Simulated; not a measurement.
# NaTbC: one candidate of a structure search, part 2 of 2

Where does this trial cell of NaTbC go when cell and atoms are let free?

DFT PBE, scalar-relativistic, plane waves, PAW; 4f electrons in the core of a trivalent norm-conserving potential.

### 4 Full relaxation

The end of the coarse run is made exact in the group found at a tolerance of 0.06 Å and reduced to its primitive cell.

Input file input.yaml:

```yaml
crystal:
  lattice:
    - [3.3089512306, 0.0, 0.0]
    - [0.0, 3.3089512306, 0.0]
    - [0.0, 0.0, 6.7932230213]
  atoms:
    - { symbol: Na, position: [0.0, 0.0, 0.2657713596] }
    - { symbol: Tb, position: [0.0, 0.0, 0.8160086458] }
    - { symbol: C, position: [0.5, 0.5, 0.9141657146] }
basis:
  ecutwfc: 690
kpoints:
  mp_grid: { grid: [14, 14, 8] }
hamiltonian:
  xc: pbe
  pseudopotentials:
    kind: paw
    paw: { Tb: "pseudopotentials/pbe/nc/lanthanide_3plus/Tb.nc.paw" }
scf:
  occupations: { method: gaussian, width: 0.1 }
output:
  forces: true
  stress: true
  eigenvalues: true
relax:
  adjacent_minimum: "off"
  f_tol: 0.01
  max_steps: 80
  cell: { stress_tol: 0.05 }
```

Launch:

```console
dft run input.yaml --threads 1 --pin off --max-ram 2560MiB --backend cpu --events-out ev --progress --plain --runs-dir out
```

The log of the run:

```text
Warning: RAYON_NUM_THREADS=1 ignored (pool sized by the plan → 1); use --threads N
Tb: read from a norm-conserving record beside PAW files; such a site has no one-centre terms, and under a hybrid no exact exchange with its core (scaled_semilocal), whatever hamiltonian.pseudopotentials.frozen_core_exchange says
Engine: dft, aarch64-unknown-linux-gnu
Pseudopotentials: kind: paw
Pseudopotential: Na, paw, valence charge 9, recommended cutoff 420 eV (normal), Na.paw
Pseudopotential: Tb, nc, valence charge 11, recommended cutoff 680.284656 eV (normal), <dir>
Pseudopotential: C, paw, valence charge 4, recommended cutoff 420 eV (normal), C.paw
Functional definition: PBE
  parameter kappa = 0.804
  parameter beta = 0.06672455060314922
  exchange = pbe_x(kappa = kappa, mu = beta*pi^2/3)
  correlation = pbe_c(beta = beta)
Crystal: 3 atoms, lattice volume = 74.380 Å³
Basis set: ecut = 690 eV, 3045 PW (Γ), exchange–correlation on 60×60×120 points (8 copies of the dense FFT grid, shifted against one another)
Bands: 16, of which v1, the nominal top of the filled ones, is band 12 counted from 1 (11 counted from 0)
Symmetry: 8 space group operations
Space group: P4mm (ITA 99), of the structure as read, at distance tolerance 4.2e-5 Å
k-points: 180 of 1568 (time reversal used)
Non-local potential: Na, projectors of the file, l = 0: 3, l = 1: 2, l = 2: 1
Non-local potential: Tb, projectors of the file, l = 0: 2, l = 1: 2, l = 2: 2, l = 3: 1
Non-local potential: C, projectors of the file, l = 0: 2, l = 1: 2, l = 2: 1
PAW form: soft (Blöchl's): semilocal exchange-correlation on the pseudo side does not see the compensation charge
PAW one-centre angular grid: Na, 110 points (default); XC on 64 Gauss nodes
PAW one-centre angular grid: C, 110 points (default); XC on 64 Gauss nodes
Initial density: superposition of atomic densities (chi_scale 0.1, normalization cell, long waves kept (reshape's long-wave potential 0.41 eV rms))
Initial wavefunctions: pseudopotential atomic-orbital guess
Functional: x = pbe(κ = 0.804, μ = 0.2195149727645171), c = pbe(β = 0.06672455060314922)
SCF iter   1: F=—  HF=-2897.485992 eV  |F-HF|=—  |Δ(HF+E_count)|=         —  Δρ=6.81e-2  dr2=9.70e0  ethr=3.10e-3  ⟨swp⟩=5.9  Hψ=14225  notcnv=0
preconditioner: auto → Kerker (q_TF=auto, 2.260 Å⁻¹)  [metal: Δε(μ)=0.011 eV  Ē_g=6.622 eV  σ=0.100 eV  W_gap=0.06  n_scr=16 (ndim 8)  ℏωp=12.2 eV  f_vac=0.000  D(μ)=1.54/eV (n_scr^D=8)]
SCF iter   2: F=—  HF=-2896.300560 eV  |F-HF|=—  |Δ(HF+E_count)|=    1.19e0  Δρ=2.76e-2  dr2=5.96e-1  ethr=3.10e-3  ⟨swp⟩=3.2  Hψ=6919  notcnv=0  defer=5
SCF iter   3: F=—  HF=-2896.201008 eV  |F-HF|=—  |Δ(HF+E_count)|=   9.96e-2  Δρ=1.34e-2  dr2=3.06e-1  ethr=2.48e-3  ⟨swp⟩=2.2  Hψ=3904  notcnv=0
SCF iter   4: F=—  HF=-2896.141275 eV  |F-HF|=—  |Δ(HF+E_count)|=   5.97e-2  Δρ=2.64e-3  dr2=2.02e-2  ethr=1.28e-3  ⟨swp⟩=2.3  Hψ=4184  notcnv=0
SCF iter   5: F=—  HF=-2896.139566 eV  |F-HF|=—  |Δ(HF+E_count)|=   1.71e-3  Δρ=1.24e-3  dr2=2.36e-3  ethr=8.43e-5  ⟨swp⟩=2.3  Hψ=4713  notcnv=0
SCF iter   6: F=—  HF=-2896.139270 eV  |F-HF|=—  |Δ(HF+E_count)|=   2.96e-4  Δρ=3.10e-4  dr2=2.05e-4  ethr=9.85e-6  ⟨swp⟩=2.3  Hψ=4215  notcnv=0
SCF iter   7: F=—  HF=-2896.139247 eV  |F-HF|=—  |Δ(HF+E_count)|=   2.29e-5  Δρ=1.08e-4  dr2=2.36e-5  ethr=8.54e-7  ⟨swp⟩=2.4  Hψ=3929  notcnv=0
SCF iter   8: F=—  HF=-2896.139293 eV  |F-HF|=—  |Δ(HF+E_count)|=   4.56e-5  Δρ=3.41e-5  dr2=1.65e-6  ethr=9.82e-8  ⟨swp⟩=2.0  Hψ=3421  notcnv=0
SCF iter   9: F=—  HF=-2896.139294 eV  |F-HF|=—  |Δ(HF+E_count)|=   5.01e-7  Δρ=9.73e-6  dr2=1.12e-7  ethr=6.89e-9  ⟨swp⟩=2.5  Hψ=4353  notcnv=0
SCF iter  10: F=-2896.139294 eV  HF=-2896.139294 eV  |F-HF|=1.38e-9  |Δ(HF+E_count)|=   5.97e-8  Δρ=2.49e-6  dr2=9.53e-9  ethr=4.17e-10  ⟨swp⟩=6.3  Hψ=12334  notcnv=0
SCF 1 converged in 10 iterations: F = -2896.139294 eV  dr2 = 9.53e-9
relax step   1: F+E_penalty+E_count = -2896.13929357 eV  Δ(F+E_penalty+E_count) = +0.000e0 eV  max|allowed force component| = 1.538e-1 eV/Å  Δτ_max = 0.0000 Å  P = +0.163 GPa  Ω = 74.380 Å³  (10 SCF iters, dr2 threshold 1.00e-7 eV, accepted)
Crystal: 3 atoms, lattice volume = 75.427 Å³
Basis set: ecut = 690 eV, 3069 PW (Γ), exchange–correlation on 60×60×120 points (8 copies of the dense FFT grid, shifted against one another)
Initial density: handed on by an earlier stage of this run
Initial wavefunctions: those handed on with the density
iter 1 solved again at ethr=3.40e-5 eV; its pass at ethr=3.10e-3 eV (dr2=8.16e-3 eV) is discarded
SCF iter   1: F=—  HF=-2896.142935 eV  |F-HF|=—  |Δ(HF+E_count)|=         —  Δρ=2.99e-3  dr2=8.27e-3  ethr=3.40e-5  ⟨swp⟩=2.2  Hψ=21357  notcnv=0
preconditioner: auto → Kerker (q_TF=auto, 2.254 Å⁻¹)  [metal: Δε(μ)=0.004 eV  Ē_g=5.681 eV  σ=0.100 eV  W_gap=0.02  n_scr=16 (ndim 8)  ℏωp=12.1 eV  f_vac=0.000  D(μ)=1.84/eV (n_scr^D=16)]
SCF iter   2: F=—  HF=-2896.142071 eV  |F-HF|=—  |Δ(HF+E_count)|=   8.64e-4  Δρ=1.61e-3  dr2=2.08e-3  ethr=3.40e-5  ⟨swp⟩=1.1  Hψ=2894  notcnv=0
SCF iter   3: F=—  HF=-2896.141825 eV  |F-HF|=—  |Δ(HF+E_count)|=   2.46e-4  Δρ=4.72e-4  dr2=5.05e-4  ethr=8.67e-6  ⟨swp⟩=2.3  Hψ=3786  notcnv=0
SCF iter   4: F=—  HF=-2896.141781 eV  |F-HF|=—  |Δ(HF+E_count)|=   4.43e-5  Δρ=1.40e-4  dr2=2.51e-5  ethr=2.10e-6  ⟨swp⟩=2.0  Hψ=3335  notcnv=0
SCF iter   5: F=—  HF=-2896.141816 eV  |F-HF|=—  |Δ(HF+E_count)|=   3.50e-5  Δρ=4.33e-5  dr2=3.54e-6  ethr=1.04e-7  ⟨swp⟩=2.3  Hψ=3647  notcnv=0
SCF iter   6: F=-2896.141815 eV  HF=-2896.141815 eV  |F-HF|=1.48e-7  |Δ(HF+E_count)|=   3.06e-7  Δρ=1.70e-5  dr2=2.88e-7  ethr=1.25e-9  ⟨swp⟩=5.0  Hψ=15402  notcnv=0
SCF 2 converged in 6 iterations: F = -2896.141815 eV  dr2 = 2.88e-7
relax step   2: F+E_penalty+E_count = -2896.14181511 eV  Δ(F+E_penalty+E_count) = -2.522e-3 eV  max|allowed force component| = 1.567e-1 eV/Å  Δτ_max = 0.0364 Å  P = +0.327 GPa  Ω = 75.427 Å³  energy of the carried Pulay correction = -3.661e-5 eV  (6 SCF iters, dr2 threshold 3.00e-7 eV, accepted)
Crystal: 3 atoms, lattice volume = 75.414 Å³
Basis set: ecut = 690 eV, 3077 PW (Γ), exchange–correlation on 60×60×120 points (8 copies of the dense FFT grid, shifted against one another)
iter 1 solved again at ethr=1.93e-5 eV; its pass at ethr=3.10e-3 eV (dr2=4.64e-3 eV) is discarded
SCF iter   1: F=—  HF=-2896.144271 eV  |F-HF|=—  |Δ(HF+E_count)|=         —  Δρ=1.36e-3  dr2=4.65e-3  ethr=1.93e-5  ⟨swp⟩=1.3  Hψ=18216  notcnv=0
preconditioner: auto → Kerker (q_TF=auto, 2.254 Å⁻¹)  [metal: Δε(μ)=0.011 eV  Ē_g=5.634 eV  σ=0.100 eV  W_gap=0.06  n_scr=16 (ndim 8)  ℏωp=12.1 eV  f_vac=0.000  D(μ)=2.00/eV (n_scr^D=16)]
SCF iter   2: F=—  HF=-2896.143765 eV  |F-HF|=—  |Δ(HF+E_count)|=   5.06e-4  Δρ=5.96e-4  dr2=5.67e-4  ethr=1.93e-5  ⟨swp⟩=1.5  Hψ=3051  notcnv=0
SCF iter   3: F=—  HF=-2896.143667 eV  |F-HF|=—  |Δ(HF+E_count)|=   9.78e-5  Δρ=2.56e-4  dr2=2.39e-4  ethr=2.36e-6  ⟨swp⟩=2.0  Hψ=3312  notcnv=0
SCF iter   4: F=—  HF=-2896.143663 eV  |F-HF|=—  |Δ(HF+E_count)|=   4.67e-6  Δρ=7.33e-5  dr2=1.08e-5  ethr=9.94e-7  ⟨swp⟩=2.2  Hψ=3778  notcnv=0
SCF iter   5: F=—  HF=-2896.143660 eV  |F-HF|=—  |Δ(HF+E_count)|=   2.57e-6  Δρ=2.20e-5  dr2=6.35e-7  ethr=4.50e-8  ⟨swp⟩=2.2  Hψ=3772  notcnv=0
SCF iter   6: F=-2896.143660 eV  HF=-2896.143660 eV  |F-HF|=3.71e-8  |Δ(HF+E_count)|=   2.92e-9  Δρ=7.12e-6  dr2=9.00e-8  ethr=1.25e-9  ⟨swp⟩=7.0  Hψ=14478  notcnv=0
SCF 3 converged in 6 iterations: F = -2896.143660 eV  dr2 = 9.00e-8
relax step   3: F+E_penalty+E_count = -2896.14366015 eV  Δ(F+E_penalty+E_count) = -1.845e-3 eV  max|allowed force component| = 3.073e-2 eV/Å  Δτ_max = 0.0139 Å  P = +0.067 GPa  Ω = 75.414 Å³  energy of the carried Pulay correction = -3.616e-5 eV  (6 SCF iters, dr2 threshold 3.00e-7 eV, accepted)
Crystal: 3 atoms, lattice volume = 75.586 Å³
iter 1 solved again at ethr=6.63e-6 eV; its pass at ethr=3.10e-3 eV (dr2=1.59e-3 eV) is discarded
SCF iter   1: F=—  HF=-2896.144244 eV  |F-HF|=—  |Δ(HF+E_count)|=         —  Δρ=8.39e-4  dr2=1.60e-3  ethr=6.63e-6  ⟨swp⟩=1.6  Hψ=18139  notcnv=0
preconditioner: auto → Kerker (q_TF=auto, 2.253 Å⁻¹)  [metal: Δε(μ)=0.003 eV  Ē_g=5.636 eV  σ=0.100 eV  W_gap=0.02  n_scr=16 (ndim 8)  ℏωp=12.1 eV  f_vac=0.000  D(μ)=1.97/eV (n_scr^D=16)]
SCF iter   2: F=—  HF=-2896.144071 eV  |F-HF|=—  |Δ(HF+E_count)|=   1.73e-4  Δρ=3.52e-4  dr2=2.36e-4  ethr=6.63e-6  ⟨swp⟩=1.8  Hψ=3154  notcnv=0
SCF iter   3: F=—  HF=-2896.144035 eV  |F-HF|=—  |Δ(HF+E_count)|=   3.55e-5  Δρ=1.75e-4  dr2=1.22e-4  ethr=9.84e-7  ⟨swp⟩=1.7  Hψ=3153  notcnv=0
SCF iter   4: F=—  HF=-2896.144008 eV  |F-HF|=—  |Δ(HF+E_count)|=   2.74e-5  Δρ=5.92e-5  dr2=5.43e-6  ethr=5.08e-7  ⟨swp⟩=2.0  Hψ=3352  notcnv=0
SCF iter   5: F=—  HF=-2896.144043 eV  |F-HF|=—  |Δ(HF+E_count)|=   3.54e-5  Δρ=1.78e-5  dr2=3.86e-7  ethr=2.26e-8  ⟨swp⟩=2.2  Hψ=3880  notcnv=0
SCF iter   6: F=-2896.144043 eV  HF=-2896.144043 eV  |F-HF|=1.88e-8  |Δ(HF+E_count)|=   4.05e-8  Δρ=5.97e-6  dr2=5.06e-8  ethr=4.93e-10  ⟨swp⟩=6.4  Hψ=14546  notcnv=0
SCF 4 converged in 6 iterations: F = -2896.144043 eV  dr2 = 5.06e-8
relax step   4: F+E_penalty+E_count = -2896.14404332 eV  Δ(F+E_penalty+E_count) = -3.832e-4 eV  max|allowed force component| = 1.437e-2 eV/Å  Δτ_max = 0.0074 Å  P = +0.036 GPa  Ω = 75.586 Å³  energy of the carried Pulay correction = -4.213e-5 eV  (6 SCF iters, dr2 threshold 1.18e-7 eV, accepted)
Crystal: 3 atoms, lattice volume = 75.896 Å³
iter 1 solved again at ethr=9.98e-6 eV; its pass at ethr=3.10e-3 eV (dr2=2.40e-3 eV) is discarded
SCF iter   1: F=—  HF=-2896.144560 eV  |F-HF|=—  |Δ(HF+E_count)|=         —  Δρ=1.14e-3  dr2=2.42e-3  ethr=9.98e-6  ⟨swp⟩=2.1  Hψ=19053  notcnv=0
preconditioner: auto → Kerker (q_TF=auto, 2.252 Å⁻¹)  [metal: Δε(μ)=0.014 eV  Ē_g=5.627 eV  σ=0.100 eV  W_gap=0.08  n_scr=16 (ndim 8)  ℏωp=12.1 eV  f_vac=0.000  D(μ)=1.97/eV (n_scr^D=16)]
SCF iter   2: F=—  HF=-2896.144299 eV  |F-HF|=—  |Δ(HF+E_count)|=   2.61e-4  Δρ=4.85e-4  dr2=3.53e-4  ethr=9.98e-6  ⟨swp⟩=1.8  Hψ=3169  notcnv=0
SCF iter   3: F=—  HF=-2896.144254 eV  |F-HF|=—  |Δ(HF+E_count)|=   4.53e-5  Δρ=2.38e-4  dr2=1.84e-4  ethr=1.47e-6  ⟨swp⟩=1.9  Hψ=3198  notcnv=0
SCF iter   4: F=—  HF=-2896.144215 eV  |F-HF|=—  |Δ(HF+E_count)|=   3.87e-5  Δρ=8.04e-5  dr2=1.08e-5  ethr=7.69e-7  ⟨swp⟩=2.0  Hψ=3507  notcnv=0
SCF iter   5: F=—  HF=-2896.144243 eV  |F-HF|=—  |Δ(HF+E_count)|=   2.84e-5  Δρ=3.21e-5  dr2=1.21e-6  ethr=4.49e-8  ⟨swp⟩=2.5  Hψ=3885  notcnv=0
SCF iter   6: F=—  HF=-2896.144243 eV  |F-HF|=—  |Δ(HF+E_count)|=   7.27e-9  Δρ=9.86e-6  dr2=1.30e-7  ethr=5.06e-9  ⟨swp⟩=2.6  Hψ=4473  notcnv=0
SCF iter   7: F=-2896.144243 eV  HF=-2896.144243 eV  |F-HF|=1.09e-8  |Δ(HF+E_count)|=   5.95e-9  Δρ=4.25e-6  dr2=2.03e-8  ethr=1.28e-10  ⟨swp⟩=5.8  Hψ=12974  notcnv=0
SCF 5 converged in 7 iterations: F = -2896.144243 eV  dr2 = 2.03e-8
relax step   5: F+E_penalty+E_count = -2896.14424322 eV  Δ(F+E_penalty+E_count) = -1.999e-4 eV  max|allowed force component| = 1.413e-3 eV/Å  Δτ_max = 0.0098 Å  P = +0.000 GPa  Ω = 75.896 Å³  energy of the carried Pulay correction = -5.281e-5 eV  (7 SCF iters, dr2 threshold 3.08e-8 eV, accepted)
Initial wavefunctions: pseudopotential atomic-orbital guess (no wavefunctions were taken with the density)
iter 1 solved again at ethr=9.01e-8 eV; its pass at ethr=3.10e-3 eV (dr2=2.16e-5 eV) is discarded
SCF iter   1: F=—  HF=-2896.144275 eV  |F-HF|=—  |Δ(HF+E_count)|=         —  Δρ=1.56e-5  dr2=2.66e-8  ethr=9.01e-8  ⟨swp⟩=5.1  Hψ=23610  notcnv=0
preconditioner: auto → Kerker (q_TF=auto, 2.252 Å⁻¹)  [metal: Δε(μ)=0.009 eV  Ē_g=5.636 eV  σ=0.100 eV  W_gap=0.05  n_scr=16 (ndim 8)  ℏωp=12.1 eV  f_vac=0.000  D(μ)=1.95/eV (n_scr^D=16)]
SCF iter   2: F=—  HF=-2896.144308 eV  |F-HF|=—  |Δ(HF+E_count)|=   3.35e-5  Δρ=7.95e-6  dr2=8.44e-9  ethr=1.11e-10  ⟨swp⟩=3.1  Hψ=5850  notcnv=0
SCF iter   3: F=—  HF=-2896.144308 eV  |F-HF|=—  |Δ(HF+E_count)|=   4.17e-7  Δρ=1.98e-6  dr2=3.05e-9  ethr=3.52e-11  ⟨swp⟩=2.2  Hψ=4036  notcnv=0
SCF iter   4: F=—  HF=-2896.144309 eV  |F-HF|=—  |Δ(HF+E_count)|=   1.38e-8  Δρ=8.78e-7  dr2=9.44e-10  ethr=1.27e-11  ⟨swp⟩=2.0  Hψ=3527  notcnv=0
SCF iter   5: F=—  HF=-2896.144309 eV  |F-HF|=—  |Δ(HF+E_count)|=   1.92e-9  Δρ=3.24e-7  dr2=9.22e-11  ethr=3.94e-12  ⟨swp⟩=2.4  Hψ=4471  notcnv=0
SCF iter   6: F=-2896.144309 eV  HF=-2896.144309 eV  |F-HF|=1.50e-11  |Δ(HF+E_count)|=  2.73e-10  Δρ=8.91e-8  dr2=2.32e-11  ethr=1.00e-12  ⟨swp⟩=7.0  Hψ=14062  notcnv=0
SCF 6 converged in 6 iterations: F = -2896.144309 eV  dr2 = 2.32e-11
relax step   6: F+E_penalty+E_count = -2896.14430851 eV  Δ(F+E_penalty+E_count) = -6.529e-5 eV  max|allowed force component| = 1.385e-3 eV/Å  Δτ_max = 0.0000 Å  P = +0.003 GPa  Ω = 75.896 Å³  stress off target by 9.99e-3 GPa  SCF on the basis re-selected at this cell (its energy is not comparable with the rows above)  (6 SCF iters)
basis re-selected at this cell: Δ(F+E_penalty+E_count) = -6.529e-5 eV, ΔP = +0.003 GPa vs the last step (what re-selecting the basis moved, of the pressure what is left beyond the Pulay correction that the steps carried, after the strain that the cell walked since its last selection, with what the two solves' SCF thresholds leave and, on support functions, any second-order correction that the steps lacked; it is no measure of the basis error at this ecutwfc). This SCF's stress stands 9.99e-3 GPa from its target on what of the cell is left free (relax.cell.stress_tol is 5.00e-2 GPa) and its largest allowed force component is 1.38e-3 eV/Å (relax.f_tol is 1.00e-2 eV/Å): within both
SCF converged after 6 iterations
Free energy (F): -2896.144309 eV
Harris-Foulkes:  -2896.144309 eV  (|F-HF|=1.50e-11)
Internal energy: -2896.134548 eV  (E = F + TS)
E sigma→0 (E₀):  -2896.139428 eV
Entropy (-TS):   -0.009761 eV (-3.254 meV/atom)
Fermi energy:    5.559139 eV
--- Per-component energies (eV) ---
  E_band       = -367.444393
  E_kinetic    = 485.965180
  E_local      = -2299.897213  (includes V_loc(G=0)·N_el)
  E_nonlocal   = 174.231572
  E_hartree    = 811.515651
  E_xc         = -379.319755
  E_vxc        = -305.516833  (∫ρ·V_xc dr)
  E_paw        = -361.363200  (= ΣΔE_a)
  E_vpaw       = -45.258485  (= ΣTr[D̂ρ^β])
  E_aug_tail   = 0.000003  (compensation charges beyond the density's cutoff)
  E_ewald      = -1327.266786
  E_smearing   = -0.009761  (= −TS)
  E_closure    = 0.000000  (closes the sum)
  Σ components = -2896.144309   (vs F -2896.144309, Δ=0.00e0)
--- Forces (eV/Å), atoms counted from 1 ---
  atom   1  Na     0.00000000    -0.00000000     0.00026681
  atom   2  Tb    -0.00000000     0.00000000     0.00111733
  atom   3  C      0.00000000    -0.00000000    -0.00138524
  max |Σ_I F_I| component: 1.10e-6 eV/Å
--- Stress (GPa, compression-positive) ---
        0.000067       0.000000       0.000000
        0.000000       0.000067      -0.000000
        0.000000      -0.000000       0.009988
  P = ⅓ Tr σ = 0.0034 GPa (0.034 kbar)
--- Band table (eV; the first three rows and the last of 180) ---
  k-point 0: bands = ["-47.5987", "-39.2355", "-19.5336", "-19.4866", "-19.4866", "-16.3217", "-15.6246", "-15.6246", "-3.8082", "3.0119", "3.9837", "6.1960", "6.5132", "6.5132", "8.4724", "10.4458"]
  k-point 1: bands = ["-47.5987", "-39.2355", "-19.5333", "-19.4866", "-19.4866", "-16.3221", "-15.6246", "-15.6246", "-3.8067", "2.9498", "4.0970", "6.1966", "6.5131", "6.5131", "8.1951", "10.7829"]
  k-point 2: bands = ["-47.5987", "-39.2355", "-19.5328", "-19.4866", "-19.4866", "-16.3232", "-15.6247", "-15.6247", "-3.8030", "2.8319", "4.3552", "6.1980", "6.5128", "6.5128", "7.6735", "11.2603"]
  k-point 179: bands = ["-47.5928", "-39.1315", "-19.5359", "-19.5359", "-19.5195", "-16.2921", "-16.2921", "-16.1387", "-3.1991", "4.4617", "4.4617", "5.2573", "8.3253", "8.3253", "8.5383", "11.0007"]
--- Relaxed structure (5 steps of the walk, 5 accepted, 1 SCFs on fresh bases) ---
  F+E_penalty+E_count = -2896.14430851 eV   max|allowed force component| = 1.385e-3 eV/Å   (the final SCF, on the basis selected at the relaxed cell)
  cell:  # Å, volume = 75.8955 Å³
    - [3.3313421655221918, -1.894183270163347e-34, 6.17423033758233e-18]
    - [1.136509962098008e-34, 3.3313421655221918, -1.003917133186574e-33]
    - [1.267559439383693e-17, -2.0610255350919502e-33, 6.838763270243041]
  atoms:
    - { symbol: Na, position: [1.2925171278874106e-18, -4.704793945937753e-34, 0.269011788687981] }
    - { symbol: Tb, position: [1.2561749907103187e-18, 2.8616787918590446e-34, 0.8191579626575222] }
    - { symbol: C, position: [0.49999999999999994, 0.49999999999999994, 0.9077759686544965] }
```

Wall time 5 min (1 thread of Arm Neoverse V1, shared host); peak memory 0.66 GiB.

Relaxation path:

| step | energy from step 1 (eV/cell) | largest force component (eV/Å) | pressure (GPa) | volume (Å³) |
| --- | --- | --- | --- | --- |
| 1 | 0.0000 | 0.1538 | 0.16 | 74.38 |
| 2 | -0.0025 | 0.1567 | 0.33 | 75.43 |
| 3 | -0.0044 | 0.0307 | 0.07 | 75.41 |
| 4 | -0.0047 | 0.0144 | 0.04 | 75.59 |
| 5 | -0.0049 | 0.0014 | 0.00 | 75.90 |
| 6 | -0.0050 | 0.0014 | 0.00 | 75.90 |

Step 1 is the start. Step 6 repeats the geometry before it on a plane-wave basis chosen anew for that cell, so its energy need not be comparable with the rows above.

|  | before | after | change |
| --- | --- | --- | --- |
| a (Å) | 3.309 | 3.331 | +0.7 % |
| b (Å) | 3.309 | 3.331 | +0.7 % |
| c (Å) | 6.793 | 6.839 | +0.7 % |
| volume (Å³/atom) | 24.79 | 25.30 | +2.0 % |
| shortest distance (Å) | 2.433 | 2.432 | 0.0 % |
| space group (0.01 Å) | P4mm | P4mm | same |

Forces and stress were held to the start's 8 operations: a distortion of lower symmetry was not tested.

### 5 Changing settings: xc_grid 4, mixing.algorithm broyden, mixing.beta 0.2, ecutwfc left out

Input file input.yaml:

```yaml
crystal:
  lattice:
    - [3.3313421655, 0.0, 0.0]
    - [0.0, 3.3313421655, 0.0]
    - [0.0, 0.0, 6.8387632702]
  atoms:
    - { symbol: Na, position: [0.0, 0.0, 0.2690117887] }
    - { symbol: Tb, position: [0.0, 0.0, 0.8191579627] }
    - { symbol: C, position: [0.5, 0.5, 0.9077759687] }
basis:
  xc_grid: 4
kpoints:
  mp_grid: { grid: [14, 14, 8] }
hamiltonian:
  xc: pbe
  pseudopotentials:
    kind: paw
    paw: { Tb: "pseudopotentials/pbe/nc/lanthanide_3plus/Tb.nc.paw" }
scf:
  occupations: { method: gaussian, width: 0.1 }
  mixing: { algorithm: broyden, beta: 0.2 }
output:
  forces: true
  eigenvalues: true
  stress: true
```

Launch:

```console
dft run input.yaml --threads 1 --pin off --max-ram 2560MiB --backend cpu --events-out ev --progress --plain --runs-dir out
```

The log of the run, cut to the lines that bear on the results:

```text
Warning: RAYON_NUM_THREADS=1 ignored (pool sized by the plan → 1); use --threads N
Tb: read from a norm-conserving record beside PAW files; such a site has no one-centre terms, and under a hybrid no exact exchange with its core (scaled_semilocal), whatever hamiltonian.pseudopotentials.frozen_core_exchange says
[...]
Pseudopotentials: kind: paw
Pseudopotential: Na, paw, valence charge 9, recommended cutoff 420 eV (normal), Na.paw
Pseudopotential: Tb, nc, valence charge 11, recommended cutoff 680.284656 eV (normal), <dir>
Pseudopotential: C, paw, valence charge 4, recommended cutoff 420 eV (normal), C.paw
Functional definition: PBE
[...]
Crystal: 3 atoms, lattice volume = 75.896 Å³
Basis set: ecut = 680.284656 eV, 3045 PW (Γ), exchange–correlation on 120×120×240 points (64 copies of the dense FFT grid, shifted against one another)
[...]
SCF converged after 14 iterations
Stability not checked: this state was not tested for a lower state beside it, because the mixer in use, unlike msr1, does not test its closes by its own steps (another_mixer; see scf.mixing.algorithm and scf.lower_state_search)
Free energy (F): -2896.144241 eV
[...]
E sigma→0 (E₀):  -2896.139360 eV
Entropy (-TS):   -0.009761 eV (-3.254 meV/atom)
Fermi energy:    5.559099 eV
[...]
--- Forces (eV/Å), atoms counted from 1 ---
  atom   1  Na    -0.00000000     0.00000000     0.00026468
  atom   2  Tb    -0.00000000    -0.00000000     0.00102083
  atom   3  C     -0.00000000     0.00000000    -0.00138834
[...]
--- Stress (GPa, compression-positive) ---
       -0.000065      -0.000000       0.000000
       -0.000000      -0.000065      -0.000000
        0.000000      -0.000000       0.010017
  P = ⅓ Tr σ = 0.0033 GPa (0.033 kbar)
--- Band table (eV; the first three rows and the last of 180) ---
  k-point 0: bands = ["-47.5985", "-39.2355", "-19.5334", "-19.4865", "-19.4865", "-16.3218", "-15.6247", "-15.6247", "-3.8082", "3.0118", "3.9837", "6.1960", "6.5132", "6.5132", "8.4724", "10.4457"]
[...]
```

Run time: 76 s. Hardware: 1 thread of Arm Neoverse V1, shared host; peak memory 0.71 GiB.

| run | ending | energy change | pressure (GPa) | gap (eV) | force (eV/Å) | cycles | time |
| --- | --- | --- | --- | --- | --- | --- | --- |
| step 4 | converged | 0 | 0.0 | 0.00 | 0.00 | - | 5 min |
| variant | converged | 0.0 meV/atom | 0.0 | 0.00 | 0.00 | 14 | 76 s |

Changing the numerical grids, mixing and cutoff hardly moves the energy: 0.0 meV/atom.

### 6 Outcome

This closing draws on all 2 parts. Changes of volume or cell count from the first structure of part 1.

| quantity | value |
| --- | --- |
| symmetry at the end (tolerance 0.05 Å) | space group P4mm (No. 99) |
| conventional cell | a = 3.331 Å, b = 3.331 Å, c = 6.839 Å, α = 90.00°, β = 90.00°, γ = 90.00° |
| volume | 25.30 Å³/atom |
| energy over the elements | +0.56 eV/atom |
| gap on the mesh | none (metal) |

What this shows: The space group P4mm (No. 99) is kept, and the volume per atom grows by 22.5 % from the first guess. With a positive formation energy it can't be a ground state. No finished test with a distortion of lower symmetry is shown, so the end may be a saddle point. Spin-orbit coupling is left out for Tb. The lanthanide's 4f electrons sit in the core of its potential, so it is trivalent by construction and shows no f bands or moments.
